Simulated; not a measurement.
# MnB3: one candidate structure, part 4 of 4

Aim: relax MnB3 from this start, Cu3Au (L1_2) type (Pm-3m, No. 221), and see where it ends.

DFT PBE, scalar-relativistic, plane waves, PAW.

## Step 5: Changing settings: mp_grid.shift [0.5, 0.5, 0.5], hubbard.sites [{species: Mn, l: d, u_eff: 3.0}], hubbard.double_counting fll

input.yaml reads:

```yaml
crystal:
  lattice:
    - [3.0307787179, 0.0, 0.0]
    - [0.0, 3.0307787179, 0.0]
    - [0.0, 0.0, 3.0307787179]
  atoms:
    - { symbol: Mn, position: [0.0, 0.0, 0.0], spin: 1.39 }
    - { symbol: B, position: [0.0, 0.5, 0.5] }
    - { symbol: B, position: [0.5, 0.0, 0.5] }
    - { symbol: B, position: [0.5, 0.5, 0.0] }
basis:
  ecutwfc: 420
kpoints:
  mp_grid: { grid: [16, 16, 16], shift: [0.5, 0.5, 0.5] }
hamiltonian:
  xc: pbe
  hubbard: { sites: [{ species: Mn, l: d, u_eff: 3.0 }], double_counting: fll }
scf:
  occupations: { method: gaussian, width: 0.1 }
output:
  forces: true
  eigenvalues: true
  stress: true
magnetization:
  spin_polarized: true
```

Command:

```sh
> dft run input.yaml --threads 1 --pin off --max-ram 2560MiB --backend cpu --events-out ev --progress --plain --runs-dir out
```

What it wrote:

```text
Warning: RAYON_NUM_THREADS=1 ignored (pool sized by the plan → 1); use --threads N
Mn: projections on atomic orbitals take those of the free atom [Ne] 3s2 3p6 3d5 4s2, of charge +0.00 (hamiltonian.pseudopotentials.projection_atoms); the dataset's partial waves leave at most 9.0e-7 of an orbital's norm unspanned inside its sphere
B: projections on atomic orbitals take those of the free atom [He] 2s2 2p1, of charge +0.00 (hamiltonian.pseudopotentials.projection_atoms); the dataset's partial waves leave at most 3.0e-9 of an orbital's norm unspanned inside its sphere
Engine: dft, x86_64-unknown-linux-gnu
Pseudopotentials: kind: paw
Pseudopotential: Mn, paw, valence charge 15, recommended cutoff 420 eV (normal), Mn.paw
Pseudopotential: B, paw, valence charge 3, recommended cutoff 420 eV (normal), B.paw
Functional definition: PBE
  parameter kappa = 0.804
  parameter beta = 0.06672455060314922
  exchange = pbe_x(kappa = kappa, mu = beta*pi^2/3)
  correlation = pbe_c(beta = beta)
Crystal: 4 atoms, lattice volume = 27.840 Å³
Basis set: ecut = 420 eV, 515 PW (Γ), exchange–correlation on 48×48×48 points (8 copies of the dense FFT grid, shifted against one another)
Bands: 17, of which v1, the nominal top of the filled ones, is band 12 counted from 1 (11 counted from 0)
Symmetry: 48 space group operations
Space group: Pm-3m (ITA 221), of the structure as read, at distance tolerance 3.0e-5 Å
Magnetic group: BNS 221.92 (UNI 1594), of the structure as read, at distance tolerance 3.0e-5 Å
k-points: 120 of 4096
Non-local potential: Mn, projectors of the file, l = 0: 3, l = 1: 2, l = 2: 3, l = 3: 1
Non-local potential: B, projectors of the file, l = 0: 2, l = 1: 2, l = 2: 1
PAW form: soft (Blöchl's): semilocal exchange-correlation on the pseudo side does not see the compensation charge
PAW one-centre angular grid: Mn, 590 points (default); XC on 64 Gauss nodes
PAW one-centre angular grid: B, 110 points (default); XC on 64 Gauss nodes
Initial density: superposition of atomic densities (chi_scale 0.1, normalization cell)
Starting moments: Σ|m| = 1.39 μB on 1 of 4 sites
Initial wavefunctions: pseudopotential atomic-orbital guess
Functional: x = pbe(κ = 0.804, μ = 0.2195149727645171), c = pbe(β = 0.06672455060314922)
iter 1 solved again at ethr=1.81e-3 eV; its pass at ethr=3.10e-3 eV (dr2=4.33e-1 eV) is discarded
SCF iter   1: F=—  HF=-4361.553542 eV  |F-HF|=—  |Δ(HF+E_count)|=         —  Δρ=4.84e-2 (↑2.73e-2 ↓4.84e-2)  dr2=4.34e-1  dr2_m=2.46e-1  M=1.662 μB ∫|m|=1.772 μB  β_m=1.00  ethr=1.81e-3  ⟨swp⟩=1.0  Hψ=23240  notcnv=0
preconditioner: auto → none  [metal: Δε(μ)=0.004 eV  Ē_g=9.323 eV  σ=0.100 eV  W_gap=0.02  n_scr=6 (ndim 8)  ℏωp=28.2 eV  f_vac=0.000  D(μ)=1.92/eV (n_scr^D=18)  sad-step TF]
SCF iter   2: F=—  HF=-4361.612421 eV  |F-HF|=—  |Δ(HF+E_count)|=   5.89e-2  Δρ=1.66e-2 (↑1.66e-2 ↓1.30e-2)  dr2=1.91e-1  dr2_m=1.58e-2  M=1.716 μB ∫|m|=1.899 μB  β_m=1.00  ethr=1.81e-3  ⟨swp⟩=2.6  Hψ=7317  notcnv=0  defer=5
SCF iter   3: F=—  HF=-4361.709285 eV  |F-HF|=—  |Δ(HF+E_count)|=   9.69e-2  Δρ=1.44e-2 (↑8.86e-3 ↓1.44e-2)  dr2=9.52e-2  dr2_m=5.80e-3  M=1.760 μB ∫|m|=1.977 μB  β_m=1.00  ethr=7.96e-4  ⟨swp⟩=2.2  Hψ=6809  notcnv=0  defer=7
SCF iter   4: F=—  HF=-4361.769210 eV  |F-HF|=—  |Δ(HF+E_count)|=   5.99e-2  Δρ=3.53e-3 (↑3.53e-3 ↓3.31e-3)  dr2=2.53e-3  dr2_m=1.50e-3  M=1.769 μB ∫|m|=2.006 μB  β_m=1.00  ethr=3.97e-4  ⟨swp⟩=2.5  Hψ=7458  notcnv=0  defer=30
SCF iter   5: F=—  HF=-4361.831952 eV  |F-HF|=—  |Δ(HF+E_count)|=   6.27e-2  Δρ=3.70e-3 (↑3.70e-3 ↓2.05e-3)  dr2=5.14e-3  dr2_m=4.99e-4  M=1.775 μB ∫|m|=2.020 μB  β_m=1.00  ethr=1.05e-5  ⟨swp⟩=2.0  Hψ=8264  notcnv=0  defer=45
SCF iter   6: F=—  HF=-4361.869797 eV  |F-HF|=—  |Δ(HF+E_count)|=   3.78e-2  Δρ=2.28e-3 (↑2.28e-3 ↓1.21e-3)  dr2=1.63e-3  dr2_m=3.52e-4  M=1.783 μB ∫|m|=2.032 μB  β_m=1.00  ethr=1.05e-5  ⟨swp⟩=2.2  Hψ=7094  notcnv=0  defer=45
SCF iter   7: F=—  HF=-4361.891505 eV  |F-HF|=—  |Δ(HF+E_count)|=   2.17e-2  Δρ=2.46e-3 (↑2.46e-3 ↓1.46e-3)  dr2=2.70e-3  dr2_m=2.05e-4  M=1.789 μB ∫|m|=2.041 μB  β_m=1.00  ethr=6.80e-6  ⟨swp⟩=1.9  Hψ=5057  notcnv=0  defer=45
SCF iter   8: F=—  HF=-4361.905771 eV  |F-HF|=—  |Δ(HF+E_count)|=   1.43e-2  Δρ=4.87e-3 (↑4.87e-3 ↓3.80e-3)  dr2=1.64e-2  dr2_m=1.36e-4  M=1.791 μB ∫|m|=2.044 μB  β_m=0.30  ethr=6.80e-6  ⟨swp⟩=2.0  Hψ=5336  notcnv=0  defer=45
Mixer restart at iter 8: flushing history
spin-set hold released at iteration 8 (site moments contracting): the magnetisation degrees of freedom join the quasi-Newton model from the next iteration; the mixer history was flushed
SCF iter   9: F=—  HF=-4361.914312 eV  |F-HF|=—  |Δ(HF+E_count)|=   8.54e-3  Δρ=5.11e-3 (↑3.09e-3 ↓5.11e-3)  dr2=1.84e-2  dr2_m=2.91e-4  M=1.803 μB ∫|m|=2.059 μB  β_m=0.27  ethr=6.80e-6  ⟨swp⟩=2.2  Hψ=8381  notcnv=0  defer=47
SCF iter  10: F=—  HF=-4361.915005 eV  |F-HF|=—  |Δ(HF+E_count)|=   6.94e-4  Δρ=3.19e-3 (↑3.19e-3 ↓2.06e-3)  dr2=5.13e-3  dr2_m=2.49e-4  M=1.799 μB ∫|m|=2.053 μB  β_m=0.23  ethr=6.80e-6  ⟨swp⟩=2.0  Hψ=8334  notcnv=0  defer=49
SCF iter  11: F=—  HF=-4361.919222 eV  |F-HF|=—  |Δ(HF+E_count)|=   4.22e-3  Δρ=1.63e-3 (↑1.63e-3 ↓1.14e-3)  dr2=7.85e-4  dr2_m=1.77e-4  M=1.804 μB ∫|m|=2.060 μB  β_m=0.47  ethr=6.80e-6  ⟨swp⟩=1.8  Hψ=5294  notcnv=0  defer=54
SCF iter  12: F=—  HF=-4361.922040 eV  |F-HF|=—  |Δ(HF+E_count)|=   2.82e-3  Δρ=3.09e-4 (↑2.89e-4 ↓3.09e-4)  dr2=3.59e-5  dr2_m=6.59e-6  M=1.810 μB ∫|m|=2.068 μB  β_m=0.73  ethr=3.27e-6  ⟨swp⟩=2.1  Hψ=6077  notcnv=0  defer=54
SCF iter  13: F=—  HF=-4361.922184 eV  |F-HF|=—  |Δ(HF+E_count)|=   1.44e-4  Δρ=1.05e-4 (↑1.18e-5 ↓1.05e-4)  dr2=1.77e-6  dr2_m=8.31e-7  M=1.811 μB ∫|m|=2.069 μB  β_m=0.87  ethr=1.50e-7  ⟨swp⟩=2.3  Hψ=6538  notcnv=0  defer=95
SCF iter  14: F=—  HF=-4361.922188 eV  |F-HF|=—  |Δ(HF+E_count)|=   4.29e-6  Δρ=3.60e-5 (↑1.25e-5 ↓3.60e-5)  dr2=1.33e-7  dr2_m=1.30e-7  M=1.810 μB ∫|m|=2.067 μB  β_m=0.93  ethr=7.36e-9  ⟨swp⟩=2.7  Hψ=6886  notcnv=0  defer=96
iter 15 did not close the SCF: its close was put off for a magnetic moment that had not settled (scf_convergence_deferred on its scf_iter line)
SCF iter  15: F=-4361.922189 eV  HF=-4361.922189 eV  |F-HF|=1.20e-8  |Δ(HF+E_count)|=   3.58e-7  Δρ=1.30e-5 (↑1.30e-5 ↓8.19e-6)  dr2=2.51e-8  dr2_m=2.30e-8  M=1.810 μB ∫|m|=2.067 μB  β_m=0.84  ethr=4.17e-10  ⟨swp⟩=6.1  Hψ=18272  notcnv=0
SCF iter  16: F=-4361.922189 eV  HF=-4361.922189 eV  |F-HF|=1.27e-9  |Δ(HF+E_count)|=   1.19e-8  Δρ=2.30e-6 (↑1.96e-6 ↓2.30e-6)  dr2=5.48e-11  dr2_m=1.13e-9  M=1.810 μB ∫|m|=2.066 μB  ethr=1.04e-10  ⟨swp⟩=2.0  Hψ=12671  notcnv=0
SCF 1 converged in 16 iterations: F = -4361.922189 eV  dr2 = 5.48e-11
SCF converged after 16 iterations
Magnetization: 1.8098 μB (12.9049 up, 11.0951 down)
Absolute magnetization: 2.0664 μB (∫|ρ↑−ρ↓|, with the PAW one-centre terms)
Spin contamination: 0.0844 ħ² per cell (⟨S²⟩ above its minimum at these occupations)
Per-site moments (μB) at R_I (Å): [(1.7571639545368536, 0.8840222257774712), (-0.03208420011573083, 0.8840222257774712), (-0.03208420011573063, 0.8840222257774712), (-0.03208420011573125, 0.8840222257774712)]
Free energy (F): -4361.922189 eV
Harris-Foulkes:  -4361.922189 eV  (|F-HF|=1.27e-9)
Internal energy: -4361.915435 eV  (E = F + TS)
E sigma→0 (E₀):  -4361.918812 eV
Entropy (-TS):   -0.006754 eV (-1.688 meV/atom)
Fermi energy:    17.451837 eV
--- Per-component energies (eV) ---
  E_band       = -131.639582
  E_kinetic    = 458.593641
  E_local      = -2112.278008  (includes V_loc(G=0)·N_el)
  E_nonlocal   = 273.045174
  E_hartree    = 911.671258
  E_xc         = -213.457571
  E_vxc        = -264.778713  (∫ρ·V_xc dr)
  E_hubbard    = 2.840659  (on-site DFT+U / exact-exchange correction)
  E_vhub       = -3.316072  (the Hubbard potential's part of the band-sum identity)
  E_paw        = -1535.443852  (= ΣΔE_a)
  E_vpaw       = -306.247808  (= ΣTr[D̂ρ^β])
  E_aug_tail   = -0.000016  (compensation charges beyond the density's cutoff)
  E_ewald      = -2146.886719
  E_smearing   = -0.006754  (= −TS)
  E_closure    = 0.000000  (closes the sum)
  Σ components = -4361.922189   (vs F -4361.922189, Δ=0.00e0)
--- Forces (eV/Å), atoms counted from 1 ---
  atom   1  Mn     0.00000000    -0.00000000    -0.00000000
  atom   2  B      0.00000000     0.00000000     0.00000000
  atom   3  B      0.00000000     0.00000000     0.00000000
  atom   4  B      0.00000000     0.00000000    -0.00000000
  max |Σ_I F_I| component: 2.73e-30 eV/Å
--- Stress (GPa, compression-positive) ---
        4.019100       0.000000       0.000000
        0.000000       4.019100       0.000000
        0.000000       0.000000       4.019100
  P = ⅓ Tr σ = 4.0191 GPa (40.191 kbar)
--- Band table (eV; the first three rows and the last of 240) ---
  k-point 0 ↑: bands = ["-63.1017", "-31.9142", "-31.9142", "-31.9142", "1.0211", "10.3760", "10.3760", "12.2332", "12.4679", "12.4679", "14.8414", "14.8414", "14.9704", "21.3972", "21.3972", "21.9294", "21.9650"]
  k-point 1 ↑: bands = ["-63.1013", "-31.9193", "-31.9136", "-31.9136", "1.1331", "9.9907", "10.3988", "12.0590", "12.3621", "12.7014", "14.7682", "14.9794", "15.1468", "21.0997", "21.4944", "21.9659", "21.9752"]
  k-point 2 ↑: bands = ["-63.1007", "-31.9287", "-31.9126", "-31.9126", "1.3556", "9.3096", "10.4417", "11.9314", "12.1824", "12.9438", "14.7446", "15.2351", "15.3887", "20.7372", "21.5140", "21.8923", "21.9400"]
  k-point 119 ↓: bands = ["-61.0121", "-29.9478", "-29.9478", "-29.9478", "8.1135", "9.4522", "9.4522", "9.6830", "10.8238", "10.8238", "10.8850", "19.1965", "19.1965", "20.7767", "20.7767", "20.8058", "22.4668"]
Occupation matrices written to <dir>
```

Run time: 8.6 s. Hardware: 1 thread of Intel Xeon 6975P-C (Granite Rapids), shared host; peak memory 0.46 GiB.

| run | ending | energy change | pressure (GPa) | gap (eV) | abs. moment (μB) | force (eV/Å) | cycles | time |
| --- | --- | --- | --- | --- | --- | --- | --- | --- |
| step 4 | converged | 0 | 0.0 | 0.00 | 1.50 | 0.00 | - | 28 s |
| variant | converged | +745.5 meV/atom (U changed: no physical gain or loss) | 4.0 | 0.00 | 2.07 | 0.00 | 16 | 8.6 s |

Changing the k-point mesh and Hubbard U moves the energy by +745.5 meV/atom, and the pressure goes from 0.0 to 4.0 GPa and the absolute moment goes from 1.50 to 2.07 μB. The U term adds an energy of its own, so the shift says nothing about which run is better.

## Step 6: Results

What follows sums up all 4 parts. Changes of volume or cell count from the first structure of part 1.

Formation energies count from the elements, computed with the same settings in runs not shown here.

| quantity | value |
| --- | --- |
| cell | a = 3.031 Å, b = 3.031 Å, c = 3.031 Å, α = 90.00°, β = 90.00°, γ = 90.00° |
| space group | Pm-3m (No. 221) |
| volume | 6.96 Å³/atom |
| gap on the mesh | none (metal) |
| formation energy from the elements | +0.426 eV/atom |
| largest moment | 1.30 μB |

The space group stayed Pm-3m, and from the first guess the volume went from 7.93 to 6.96 Å³/atom. The formation energy of +0.43 eV/atom is positive, so the elements lie lower than this structure; another structure of the compound can lie lower.
